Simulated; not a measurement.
# LaSiRu: a trial structure relaxed, part 2 of 3

Aim: relax a trial structure of LaSiRu and see where it ends.

DFT PBE, scalar-relativistic, plane waves, PAW. The steps go on from the part before.

### 3 A loose first relaxation

input.yaml: that of step 2 with these lines changed.

```diff
@@ -25 +25,6 @@
   eigenvalues: true
+relax:
+  adjacent_minimum: "off"
+  f_tol: 0.04
+  max_steps: 70
+  cell: { stress_tol: 0.4 }
```

Command:

```sh
> dft run input.yaml --threads 1 --pin off --max-ram 2560MiB --backend cpu --events-out ev --progress --plain --runs-dir out
```

Log:

```text
Warning: RAYON_NUM_THREADS=1 ignored (pool sized by the plan → 1); use --threads N
Engine: dft, aarch64-unknown-linux-gnu
Pseudopotentials: kind: paw
Pseudopotential: La, paw, valence charge 11, recommended cutoff 420 eV (normal), La.paw
Pseudopotential: Si, paw, valence charge 4, recommended cutoff 420 eV (normal), Si.paw
Pseudopotential: Ru, paw, valence charge 16, recommended cutoff 420 eV (normal), Ru.paw
Functional definition: PBE
  parameter kappa = 0.804
  parameter beta = 0.06672455060314922
  exchange = pbe_x(kappa = kappa, mu = beta*pi^2/3)
  correlation = pbe_c(beta = beta)
Crystal: 6 atoms, lattice volume = 135.800 Å³
Basis set: ecut = 420 eV, 2651 PW (Γ), exchange–correlation on 60×60×120 points (8 copies of the dense FFT grid, shifted against one another)
Bands: 38, of which v1, the nominal top of the filled ones, is band 31 counted from 1 (30 counted from 0)
Symmetry: 12 space group operations
Space group: P-3m1 (ITA 164), of the structure as read, at distance tolerance 5.1e-5 Å
k-points: 14 of 72
Non-local potential: La, projectors of the file, l = 0: 3, l = 1: 2, l = 2: 2, l = 3: 3
Non-local potential: Si, projectors of the file, l = 0: 2, l = 1: 2, l = 2: 2
Non-local potential: Ru, projectors of the file, l = 0: 3, l = 1: 2, l = 2: 2, l = 3: 1
PAW form: soft (Blöchl's): semilocal exchange-correlation on the pseudo side does not see the compensation charge
PAW one-centre angular grid: La, 590 points (default); XC on 64 Gauss nodes
PAW one-centre angular grid: Si, 110 points (default); XC on 64 Gauss nodes
PAW one-centre angular grid: Ru, 590 points (default); XC on 64 Gauss nodes
Initial density: superposition of atomic densities (neutral atoms: chi_scale 0, normalization atom), corrected by the library's trained network
Initial wavefunctions: pseudopotential atomic-orbital guess
Functional: x = pbe(κ = 0.804, μ = 0.2195149727645171), c = pbe(β = 0.06672455060314922)
SCF iter   1: F=—  HF=-25517.040162 eV  |F-HF|=—  |Δ(HF+E_count)|=         —  Δρ=9.29e-3  dr2=2.55e-1  ethr=1.77e-3  ⟨swp⟩=7.2  Hψ=2357  notcnv=0
preconditioner: auto → Kerker (q_TF=auto, 2.394 Å⁻¹)  [metal: Δε(μ)=0.087 eV  Ē_g=7.434 eV  σ=0.100 eV  W_gap=0.46  n_scr=36 (ndim 8)  ℏωp=20.7 eV  f_vac=0.008  D(μ)=3.60/eV (n_scr^D=24)]
SCF iter   2: F=—  HF=-25517.026466 eV  |F-HF|=—  |Δ(HF+E_count)|=   1.37e-2  Δρ=5.11e-3  dr2=7.89e-2  ethr=4.11e-4  ⟨swp⟩=2.0  Hψ=1069  notcnv=0  defer=17
SCF iter   3: F=—  HF=-25517.017763 eV  |F-HF|=—  |Δ(HF+E_count)|=   8.70e-3  Δρ=1.14e-3  dr2=8.18e-3  ethr=1.27e-4  ⟨swp⟩=2.0  Hψ=851  notcnv=0  defer=17
SCF iter   4: F=—  HF=-25517.017078 eV  |F-HF|=—  |Δ(HF+E_count)|=   6.85e-4  Δρ=4.38e-4  dr2=8.45e-4  ethr=1.32e-5  ⟨swp⟩=1.4  Hψ=520  notcnv=0  defer=17
SCF iter   5: F=—  HF=-25517.017024 eV  |F-HF|=—  |Δ(HF+E_count)|=   5.37e-5  Δρ=1.41e-4  dr2=7.28e-5  ethr=1.36e-6  ⟨swp⟩=2.4  Hψ=692  notcnv=0  defer=17
SCF iter   6: F=—  HF=-25517.017038 eV  |F-HF|=—  |Δ(HF+E_count)|=   1.37e-5  Δρ=4.95e-5  dr2=7.96e-6  ethr=1.17e-7  ⟨swp⟩=2.2  Hψ=833  notcnv=0  defer=17
SCF iter   7: F=—  HF=-25517.017040 eV  |F-HF|=—  |Δ(HF+E_count)|=   1.70e-6  Δρ=1.79e-5  dr2=7.50e-7  ethr=1.28e-8  ⟨swp⟩=2.0  Hψ=849  notcnv=0  defer=17
SCF iter   8: F=-25517.017040 eV  HF=-25517.017040 eV  |F-HF|=8.92e-9  |Δ(HF+E_count)|=   3.34e-7  Δρ=4.84e-6  dr2=6.90e-8  ethr=1.61e-10  ⟨swp⟩=10.9  Hψ=2750  notcnv=0
SCF 1 converged in 8 iterations: F = -25517.017040 eV  dr2 = 6.90e-8
relax step   1: F+E_penalty+E_count = -25517.01703993 eV  Δ(F+E_penalty+E_count) = +0.000e0 eV  max|allowed force component| = 7.396e0 eV/Å  Δτ_max = 0.0000 Å  P = +26.426 GPa  Ω = 135.800 Å³  (8 SCF iters, dr2 threshold 1.00e-7 eV, accepted)
Crystal: 6 atoms, lattice volume = 146.944 Å³
Basis set: ecut = 420 eV, 2951 PW (Γ), exchange–correlation on 60×60×120 points (8 copies of the dense FFT grid, shifted against one another)
Initial density: handed on by an earlier stage of this run
Initial wavefunctions: those handed on with the density
SCF iter   1: F=—  HF=-25525.636492 eV  |F-HF|=—  |Δ(HF+E_count)|=         —  Δρ=1.02e-1  dr2=1.06e2  ethr=3.10e-3  ⟨swp⟩=10.5  Hψ=2623  notcnv=0
preconditioner: auto → Resta (q_TF=auto, 2.363 Å⁻¹)  ε∞=7.9  [insulator: Δε(μ)=0.129 eV  Ē_g=7.548 eV  σ=0.100 eV  W_gap=0.61  n_scr=36 (ndim 8)  ℏωp=19.9 eV  f_vac=0.009  D(μ)=2.80/eV (n_scr^D=22)  ε∞_Penn≈7.9]
SCF iter   2: F=—  HF=-25520.922547 eV  |F-HF|=—  |Δ(HF+E_count)|=    4.71e0  Δρ=1.43e-2  dr2=1.07e0  ethr=3.10e-3  ⟨swp⟩=3.5  Hψ=1052  notcnv=0  defer=16
preconditioner: auto → Kerker (q_TF=auto, 2.363 Å⁻¹)  [metal: Δε(μ)=0.023 eV  Ē_g=7.347 eV  σ=0.100 eV  W_gap=0.13  n_scr=36 (ndim 8)  ℏωp=19.9 eV  f_vac=0.007  D(μ)=10.29/eV (n_scr^D=112)]
SCF iter   3: F=—  HF=-25520.836086 eV  |F-HF|=—  |Δ(HF+E_count)|=   8.65e-2  Δρ=5.98e-3  dr2=5.18e-2  ethr=1.72e-3  ⟨swp⟩=2.9  Hψ=756  notcnv=0  defer=15
SCF iter   4: F=—  HF=-25520.828946 eV  |F-HF|=—  |Δ(HF+E_count)|=   7.14e-3  Δρ=1.50e-3  dr2=6.07e-3  ethr=8.36e-5  ⟨swp⟩=2.3  Hψ=947  notcnv=0  defer=15
SCF iter   5: F=—  HF=-25520.828632 eV  |F-HF|=—  |Δ(HF+E_count)|=   3.14e-4  Δρ=5.35e-4  dr2=9.32e-4  ethr=9.79e-6  ⟨swp⟩=2.4  Hψ=819  notcnv=0  defer=15
SCF iter   6: F=—  HF=-25520.828592 eV  |F-HF|=—  |Δ(HF+E_count)|=   4.01e-5  Δρ=1.82e-4  dr2=1.10e-4  ethr=1.50e-6  ⟨swp⟩=1.9  Hψ=753  notcnv=0  defer=15
SCF iter   7: F=—  HF=-25520.828662 eV  |F-HF|=—  |Δ(HF+E_count)|=   7.07e-5  Δρ=7.35e-5  dr2=1.34e-5  ethr=1.78e-7  ⟨swp⟩=2.3  Hψ=822  notcnv=0  defer=15
SCF iter   8: F=—  HF=-25520.828667 eV  |F-HF|=—  |Δ(HF+E_count)|=   4.58e-6  Δρ=3.52e-5  dr2=3.40e-6  ethr=2.17e-8  ⟨swp⟩=2.0  Hψ=757  notcnv=0  defer=15
SCF iter   9: F=-25520.828668 eV  HF=-25520.828668 eV  |F-HF|=7.91e-9  |Δ(HF+E_count)|=   1.22e-6  Δρ=7.37e-6  dr2=1.80e-7  ethr=9.68e-10  ⟨swp⟩=11.3  Hψ=3032  notcnv=0
SCF 2 converged in 9 iterations: F = -25520.828668 eV  dr2 = 1.80e-7
relax step   2: F+E_penalty+E_count = -25520.82866811 eV  Δ(F+E_penalty+E_count) = -3.812e0 eV  max|allowed force component| = 3.624e0 eV/Å  Δτ_max = 0.1947 Å  P = +13.957 GPa  Ω = 146.944 Å³  energy of the carried Pulay correction = -1.777e-3 eV  (9 SCF iters, dr2 threshold 6.00e-7 eV, accepted)
Crystal: 6 atoms, lattice volume = 155.840 Å³
Basis set: ecut = 420 eV, 3059 PW (Γ), exchange–correlation on 60×60×120 points (8 copies of the dense FFT grid, shifted against one another)
SCF iter   1: F=—  HF=-25526.824454 eV  |F-HF|=—  |Δ(HF+E_count)|=         —  Δρ=8.53e-2  dr2=7.99e1  ethr=3.10e-3  ⟨swp⟩=10.6  Hψ=2565  notcnv=0
preconditioner: auto → Kerker (q_TF=auto, 2.340 Å⁻¹)  [metal: Δε(μ)=0.077 eV  Ē_g=7.559 eV  σ=0.100 eV  W_gap=0.38  n_scr=36 (ndim 8)  ℏωp=19.3 eV  f_vac=0.009  D(μ)=4.53/eV (n_scr^D=36)]
SCF iter   2: F=—  HF=-25524.102050 eV  |F-HF|=—  |Δ(HF+E_count)|=    2.72e0  Δρ=3.22e-2  dr2=1.55e1  ethr=3.10e-3  ⟨swp⟩=3.3  Hψ=941  notcnv=0  defer=18
SCF iter   3: F=—  HF=-25523.367075 eV  |F-HF|=—  |Δ(HF+E_count)|=   7.35e-1  Δρ=9.85e-3  dr2=3.42e-1  ethr=3.10e-3  ⟨swp⟩=3.1  Hψ=868  notcnv=0  defer=22
SCF iter   4: F=—  HF=-25523.324651 eV  |F-HF|=—  |Δ(HF+E_count)|=   4.24e-2  Δρ=2.91e-3  dr2=9.44e-2  ethr=5.52e-4  ⟨swp⟩=2.6  Hψ=904  notcnv=0  defer=21
SCF iter   5: F=—  HF=-25523.317463 eV  |F-HF|=—  |Δ(HF+E_count)|=   7.19e-3  Δρ=1.34e-3  dr2=8.77e-3  ethr=1.52e-4  ⟨swp⟩=1.0  Hψ=511  notcnv=0  defer=21
SCF iter   6: F=—  HF=-25523.316345 eV  |F-HF|=—  |Δ(HF+E_count)|=   1.12e-3  Δρ=5.54e-4  dr2=8.52e-4  ethr=1.41e-5  ⟨swp⟩=2.0  Hψ=802  notcnv=0  defer=21
SCF iter   7: F=—  HF=-25523.316410 eV  |F-HF|=—  |Δ(HF+E_count)|=   6.47e-5  Δρ=1.80e-4  dr2=8.13e-5  ethr=1.37e-6  ⟨swp⟩=2.0  Hψ=856  notcnv=0  defer=21
SCF iter   8: F=—  HF=-25523.316399 eV  |F-HF|=—  |Δ(HF+E_count)|=   1.07e-5  Δρ=7.99e-5  dr2=9.80e-6  ethr=1.31e-7  ⟨swp⟩=2.0  Hψ=807  notcnv=0  defer=21
SCF iter   9: F=—  HF=-25523.316404 eV  |F-HF|=—  |Δ(HF+E_count)|=   4.50e-6  Δρ=2.07e-5  dr2=8.77e-7  ethr=1.58e-8  ⟨swp⟩=2.1  Hψ=881  notcnv=0  defer=21
SCF iter  10: F=-25523.316404 eV  HF=-25523.316404 eV  |F-HF|=1.31e-8  |Δ(HF+E_count)|=   6.44e-7  Δρ=6.36e-6  dr2=7.64e-8  ethr=9.68e-10  ⟨swp⟩=13.5  Hψ=3240  notcnv=0
SCF 3 converged in 10 iterations: F = -25523.316404 eV  dr2 = 7.64e-8
relax step   3: F+E_penalty+E_count = -25523.31640423 eV  Δ(F+E_penalty+E_count) = -2.488e0 eV  max|allowed force component| = 2.499e0 eV/Å  Δτ_max = 0.1945 Å  P = +5.911 GPa  Ω = 155.840 Å³  energy of the carried Pulay correction = -3.098e-3 eV  (10 SCF iters, dr2 threshold 6.00e-7 eV, accepted)
[... from here on, the SCF cycles and remarks between the steps are left out ...]
relax step   4: F+E_penalty+E_count = -25525.37881380 eV  Δ(F+E_penalty+E_count) = -2.062e0 eV  max|allowed force component| = 2.071e0 eV/Å  Δτ_max = 0.1956 Å  P = +0.456 GPa  Ω = 159.563 Å³  energy of the carried Pulay correction = -3.628e-3 eV  (9 SCF iters, dr2 threshold 6.00e-7 eV, accepted)
relax step   5: F+E_penalty+E_count = -25526.74377679 eV  Δ(F+E_penalty+E_count) = -1.365e0 eV  max|allowed force component| = 1.493e0 eV/Å  Δτ_max = 0.2000 Å  P = -0.281 GPa  Ω = 155.606 Å³  energy of the carried Pulay correction = -3.065e-3 eV  (9 SCF iters, dr2 threshold 6.00e-7 eV, accepted)
relax step   6: F+E_penalty+E_count = -25527.96481456 eV  Δ(F+E_penalty+E_count) = -1.221e0 eV  max|allowed force component| = 1.200e0 eV/Å  Δτ_max = 0.1951 Å  P = -0.785 GPa  Ω = 153.548 Å³  energy of the carried Pulay correction = -2.766e-3 eV  (9 SCF iters, dr2 threshold 6.00e-7 eV, accepted)
relax step   7: F+E_penalty+E_count = -25528.62058707 eV  Δ(F+E_penalty+E_count) = -6.558e-1 eV  max|allowed force component| = 1.192e0 eV/Å  Δτ_max = 0.1950 Å  P = +0.700 GPa  Ω = 151.646 Å³  energy of the carried Pulay correction = -2.486e-3 eV  (9 SCF iters, dr2 threshold 6.00e-7 eV, accepted)
relax step   8: F+E_penalty+E_count = -25529.10137114 eV  Δ(F+E_penalty+E_count) = -4.808e-1 eV  max|allowed force component| = 1.254e0 eV/Å  Δτ_max = 0.0553 Å  P = -0.073 GPa  Ω = 151.509 Å³  energy of the carried Pulay correction = -2.465e-3 eV  (8 SCF iters, dr2 threshold 6.00e-7 eV, accepted)
relax step   9: F+E_penalty+E_count = -25529.52280186 eV  Δ(F+E_penalty+E_count) = -4.214e-1 eV  max|allowed force component| = 8.888e-1 eV/Å  Δτ_max = 0.1174 Å  P = +0.073 GPa  Ω = 147.118 Å³  energy of the carried Pulay correction = -1.804e-3 eV  (9 SCF iters, dr2 threshold 6.00e-7 eV, accepted)
relax step  10: F+E_penalty+E_count = -25529.66462674 eV  Δ(F+E_penalty+E_count) = -1.418e-1 eV  max|allowed force component| = 4.033e-1 eV/Å  Δτ_max = 0.0752 Å  P = +0.066 GPa  Ω = 143.289 Å³  energy of the carried Pulay correction = -1.210e-3 eV  (8 SCF iters, dr2 threshold 6.00e-7 eV, accepted)
relax step  11: F+E_penalty+E_count = -25529.65174446 eV  Δ(F+E_penalty+E_count) = +1.288e-2 eV  max|allowed force component| = 6.992e-1 eV/Å  Δτ_max = 0.0436 Å  P = -0.958 GPa  Ω = 143.164 Å³  energy of the carried Pulay correction = -1.190e-3 eV  (6 SCF iters, dr2 threshold 6.00e-7 eV, rejected (line search))
relax step  12: F+E_penalty+E_count = -25529.67700843 eV  Δ(F+E_penalty+E_count) = -1.238e-2 eV  max|allowed force component| = 4.918e-2 eV/Å  Δτ_max = 0.0147 Å  P = -0.014 GPa  Ω = 142.710 Å³  energy of the carried Pulay correction = -1.118e-3 eV  (9 SCF iters, accepted)
relax step  13: F+E_penalty+E_count = -25529.67728825 eV  Δ(F+E_penalty+E_count) = -2.798e-4 eV  max|allowed force component| = 2.653e-2 eV/Å  Δτ_max = 0.0038 Å  P = +0.120 GPa  Ω = 142.483 Å³  energy of the carried Pulay correction = -1.083e-3 eV  (6 SCF iters, dr2 threshold 1.51e-7 eV, accepted)
relax step  14: F+E_penalty+E_count = -25529.77318328 eV  Δ(F+E_penalty+E_count) = -9.590e-2 eV  max|allowed force component| = 3.026e-2 eV/Å  Δτ_max = 0.0000 Å  P = +1.111 GPa  Ω = 142.483 Å³  stress off target by 2.75e0 GPa  SCF on the basis re-selected at this cell (its energy is not comparable with the rows above)  (7 SCF iters)
relax step  15: F+E_penalty+E_count = -25529.79269385 eV  Δ(F+E_penalty+E_count) = -1.951e-2 eV  max|allowed force component| = 1.057e-1 eV/Å  Δτ_max = 0.0034 Å  P = +0.141 GPa  Ω = 143.781 Å³  energy of the carried Pulay correction = -1.242e-4 eV  (6 SCF iters, dr2 threshold 6.00e-7 eV, accepted)
relax step  16: F+E_penalty+E_count = -25529.79375161 eV  Δ(F+E_penalty+E_count) = -1.058e-3 eV  max|allowed force component| = 2.134e-2 eV/Å  Δτ_max = 0.0064 Å  P = -0.155 GPa  Ω = 144.548 Å³  energy of the carried Pulay correction = -2.649e-4 eV  (6 SCF iters, dr2 threshold 6.00e-7 eV, accepted)
Basis set: ecut = 420 eV, 2881 PW (Γ), exchange–correlation on 54×54×150 points (8 copies of the dense FFT grid, shifted against one another)
iter 1 solved again at ethr=2.48e-6 eV; its pass at ethr=3.10e-3 eV (dr2=1.53e-3 eV) is discarded
SCF iter   1: F=—  HF=-25529.794050 eV  |F-HF|=—  |Δ(HF+E_count)|=         —  Δρ=3.25e-5  dr2=1.44e-7  ethr=2.48e-6  ⟨swp⟩=3.4  Hψ=3862  notcnv=0
eigensolver tolerance schedule: the retry pair's looser diagonalisation over-reported the residual by 10677.68 of it (diagonalisation noise at an unbounded share of the residual, at the tolerance the schedule requests for it); recorded, not acted on — ethr = c·dr2/N_el stays at c = 1.0e-1
preconditioner: auto → Kerker (q_TF=auto, 2.369 Å⁻¹)  [metal: Δε(μ)=0.081 eV  Ē_g=7.984 eV  σ=0.100 eV  W_gap=0.42  n_scr=38 (ndim 8)  ℏωp=20.0 eV  f_vac=0.000  D(μ)=3.42/eV (n_scr^D=24)]
SCF iter   2: F=—  HF=-25529.794026 eV  |F-HF|=—  |Δ(HF+E_count)|=   2.34e-5  Δρ=1.66e-5  dr2=6.03e-8  ethr=2.32e-10  ⟨swp⟩=3.6  Hψ=1425  notcnv=0
SCF iter   3: F=—  HF=-25529.794028 eV  |F-HF|=—  |Δ(HF+E_count)|=   1.49e-6  Δρ=2.09e-6  dr2=5.44e-9  ethr=9.73e-11  ⟨swp⟩=2.4  Hψ=943  notcnv=0
iter 4 did not close the SCF: its close was put off for the readings that it lacked (scf_convergence_deferred on its scf_iter line)
SCF iter   4: F=-25529.794028 eV  HF=-25529.794028 eV  |F-HF|=4.55e-10  |Δ(HF+E_count)|=   1.06e-8  Δρ=6.71e-7  dr2=1.53e-9  ethr=8.77e-12  ⟨swp⟩=2.2  Hψ=706  notcnv=0
iter 5 did not close the SCF: its close was put off for the readings that it lacked (scf_convergence_deferred on its scf_iter line)
SCF iter   5: F=-25529.794028 eV  HF=-25529.794028 eV  |F-HF|=7.28e-12  |Δ(HF+E_count)|=  2.91e-11  Δρ=2.63e-7  dr2=1.80e-10  ethr=2.46e-12  ⟨swp⟩=2.4  Hψ=967  notcnv=0
SCF iter   6: F=-25529.794028 eV  HF=-25529.794028 eV  |F-HF|=2.91e-11  |Δ(HF+E_count)|=  4.37e-11  Δρ=7.20e-8  dr2=2.96e-11  ethr=1.00e-12  ⟨swp⟩=5.9  Hψ=1801  notcnv=0
SCF 17 converged in 6 iterations: F = -25529.794028 eV  dr2 = 2.96e-11
relax step  17: F+E_penalty+E_count = -25529.79402795 eV  Δ(F+E_penalty+E_count) = -2.763e-4 eV  max|allowed force component| = 2.131e-2 eV/Å  Δτ_max = 0.0000 Å  P = -0.159 GPa  Ω = 144.548 Å³  stress off target by 1.90e-1 GPa  SCF on the basis re-selected at this cell (its energy is not comparable with the rows above)  (6 SCF iters)
basis re-selected at this cell: Δ(F+E_penalty+E_count) = -2.763e-4 eV, ΔP = -0.004 GPa vs the last step (what re-selecting the basis moved, of the pressure what is left beyond the Pulay correction that the steps carried, after the strain that the cell walked since its last selection, with what the two solves' SCF thresholds leave and, on support functions, any second-order correction that the steps lacked; it is no measure of the basis error at this ecutwfc). The dense FFT grid was sized anew with the basis: this SCF ran on 27×27×75 points, the steps before it on 27×27×72, so part of this shift can come from that change (see relax.cell in the input reference). This SCF's stress stands 1.90e-1 GPa from its target on what of the cell is left free (relax.cell.stress_tol is 4.00e-1 GPa) and its largest allowed force component is 2.13e-2 eV/Å (relax.f_tol is 4.00e-2 eV/Å): within both
SCF converged after 6 iterations
Free energy (F): -25529.794028 eV
Harris-Foulkes:  -25529.794028 eV  (|F-HF|=2.91e-11)
Internal energy: -25529.776908 eV  (E = F + TS)
E sigma→0 (E₀):  -25529.785468 eV
Entropy (-TS):   -0.017120 eV (-2.853 meV/atom)
Fermi energy:    11.715890 eV
--- Per-component energies (eV) ---
  E_band       = -494.382773
  E_kinetic    = 1495.869195
  E_local      = -8928.943906  (includes V_loc(G=0)·N_el)
  E_nonlocal   = 931.618565
  E_hartree    = 3725.181052
  E_xc         = -768.617524
  E_vxc        = -864.866171  (∫ρ·V_xc dr)
  E_paw        = -18781.291761  (= ΣΔE_a)
  E_vpaw       = -578.422742  (= ΣTr[D̂ρ^β])
  E_aug_tail   = -0.000367  (compensation charges beyond the density's cutoff)
  E_ewald      = -3203.592162
  E_smearing   = -0.017120  (= −TS)
  E_closure    = 0.000000  (closes the sum)
  Σ components = -25529.794028   (vs F -25529.794028, Δ=0.00e0)
--- Forces (eV/Å), atoms counted from 1 ---
  atom   1  La    -0.00000000     0.00000000     0.01231568
  atom   2  La     0.00000000    -0.00000000    -0.01231568
  atom   3  Si     0.00000000    -0.00000000    -0.02131456
  atom   4  Si    -0.00000000     0.00000000     0.02131456
  atom   5  Ru    -0.00000000     0.00000000     0.00938956
  atom   6  Ru     0.00000000    -0.00000000    -0.00938956
  max |Σ_I F_I| component: 1.85e-17 eV/Å
--- Stress (GPa, compression-positive) ---
       -0.189856       0.000000       0.000000
        0.000000      -0.189856       0.000000
        0.000000       0.000000      -0.098406
  P = ⅓ Tr σ = -0.1594 GPa (-1.594 kbar)
--- Band table (eV; the first three rows and the last of 14) ---
  k-point 0: bands = ["-61.0070", "-60.6349", "-31.4335", "-31.4335", "-30.7398", "-30.6812", "-30.4363", "-30.4363", "-20.9317", "-20.9264", "-4.8795", "-4.7584", "-4.3071", "-4.3071", "-4.3032", "-4.3032", "1.0420", "6.9264", "7.1503", "8.0093", "8.0093", "8.5489", "8.5489", "9.1853", "9.1905", "10.5112", "10.5112", "10.7402", "11.0435", "11.1813", "11.1813", "12.0252", "12.0252", "12.0760", "12.8743", "12.8743", "13.0379", "13.2974"]
  k-point 1: bands = ["-61.0070", "-60.6349", "-31.4335", "-31.4335", "-30.7398", "-30.6812", "-30.4363", "-30.4363", "-20.9312", "-20.9268", "-4.8308", "-4.8091", "-4.3079", "-4.3079", "-4.3024", "-4.3024", "1.0558", "6.4833", "7.6786", "8.0069", "8.0069", "8.5504", "8.5504", "9.0031", "9.7935", "10.0160", "10.5124", "10.5124", "11.0137", "11.1978", "11.1978", "11.9949", "11.9949", "12.5386", "12.9036", "12.9062", "12.9062", "13.2395"]
  k-point 2: bands = ["-60.9854", "-60.6573", "-31.4588", "-31.4135", "-30.7525", "-30.7087", "-30.4159", "-30.4092", "-20.9117", "-20.9070", "-4.8312", "-4.7272", "-4.5129", "-4.5077", "-4.3526", "-4.3486", "1.3355", "7.0322", "7.4040", "7.8895", "7.9121", "8.4991", "8.8954", "8.9537", "9.3466", "9.5024", "10.0412", "10.5613", "10.7134", "11.0210", "11.3569", "12.0895", "12.2395", "12.2671", "12.5205", "13.0533", "13.1554", "13.2367"]
  k-point 13: bands = ["-60.8227", "-60.8227", "-31.5788", "-31.1292", "-31.1292", "-30.5135", "-30.5135", "-30.2871", "-20.8394", "-20.8394", "-4.8632", "-4.8632", "-4.8384", "-4.8288", "-4.6322", "-4.6322", "3.9489", "3.9489", "7.1293", "7.1591", "8.3394", "8.3394", "8.5593", "9.1986", "9.1986", "9.8174", "9.8174", "10.6439", "10.6439", "10.8442", "11.1961", "12.4205", "12.5574", "13.1376", "13.1376", "13.2011", "13.2011", "13.4305"]
--- Relaxed structure (15 steps of the walk, 14 accepted, 2 SCFs on fresh bases) ---
  F+E_penalty+E_count = -25529.79402795 eV   max|allowed force component| = 2.131e-2 eV/Å   (the final SCF, on the basis selected at the relaxed cell)
  cell:  # Å, volume = 144.5484 Å³
    - [3.9139758970804577, 2.183704562820048e-34, 9.329706688411368e-17]
    - [-1.9569879485402288, 3.3896025566716643, -4.664853344205684e-17]
    - [1.9212561268156504e-16, -2.3097603362170053e-32, 10.89547634998835]
  atoms:
    - { symbol: La, position: [0.33333333333333337, 0.6666666666666667, 0.7535560412781341] }
    - { symbol: La, position: [0.6666666666666667, 0.33333333333333337, 0.24644395872186597] }
    - { symbol: Si, position: [0.3333333333333334, 0.6666666666666667, 0.45758380162658463] }
    - { symbol: Si, position: [0.6666666666666667, 0.33333333333333337, 0.5424161983734154] }
    - { symbol: Ru, position: [0.33333333333333337, 0.6666666666666667, 1.0321863177154358] }
    - { symbol: Ru, position: [0.6666666666666667, 0.33333333333333337, -0.03218631771543561] }
```

Wall time 2 min (1 thread of Arm Neoverse V1, shared host); peak memory 0.43 GiB.

Step by step:

```
step  E - E(step 1) (eV/cell)  largest force component (eV/Å)  pressure (GPa)  volume (Å³)
   1                   0.0000                          7.3959           26.43       135.80
   2                  -3.8116                          3.6237           13.96       146.94
   3                  -6.2994                          2.4995            5.91       155.84
   4                  -8.3618                          2.0707            0.46       159.56
   5                  -9.7267                          1.4935           -0.28       155.61
   6                 -10.9478                          1.2000           -0.78       153.55
   7                 -11.6035                          1.1924            0.70       151.65
   8                 -12.0843                          1.2544           -0.07       151.51
   9                 -12.5058                          0.8888            0.07       147.12
  10                 -12.6476                          0.4033            0.07       143.29
  11                 -12.6347                          0.6992           -0.96       143.16
  12                 -12.6600                          0.0492           -0.01       142.71
  13                 -12.6602                          0.0265            0.12       142.48
  14                 -12.7561                          0.0303            1.11       142.48
  15                 -12.7757                          0.1057            0.14       143.78
  16                 -12.7767                          0.0213           -0.16       144.55
  17                 -12.7770                          0.0213           -0.16       144.55
```

Step 1 is the start. Steps 14, 17 each repeat the geometry before them on a plane-wave basis chosen anew, so the energy can jump there without any move. Step 11 was tried and not accepted.

|  | before | after | change |
| --- | --- | --- | --- |
| a (Å) | 4.239 | 3.914 | -7.7 % |
| b (Å) | 4.239 | 3.914 | -7.7 % |
| c (Å) | 8.728 | 10.895 | +24.8 % |
| volume (Å³/atom) | 22.63 | 24.09 | +6.4 % |
| shortest distance (Å) | 2.331 | 2.366 | +1.5 % |
| space group (0.01 Å) | P-3m1 | P-3m1 | same |

The run keeps the 12 symmetry operations of the start, so it could not have lowered the symmetry.

(Continued in part 3 of 3.)
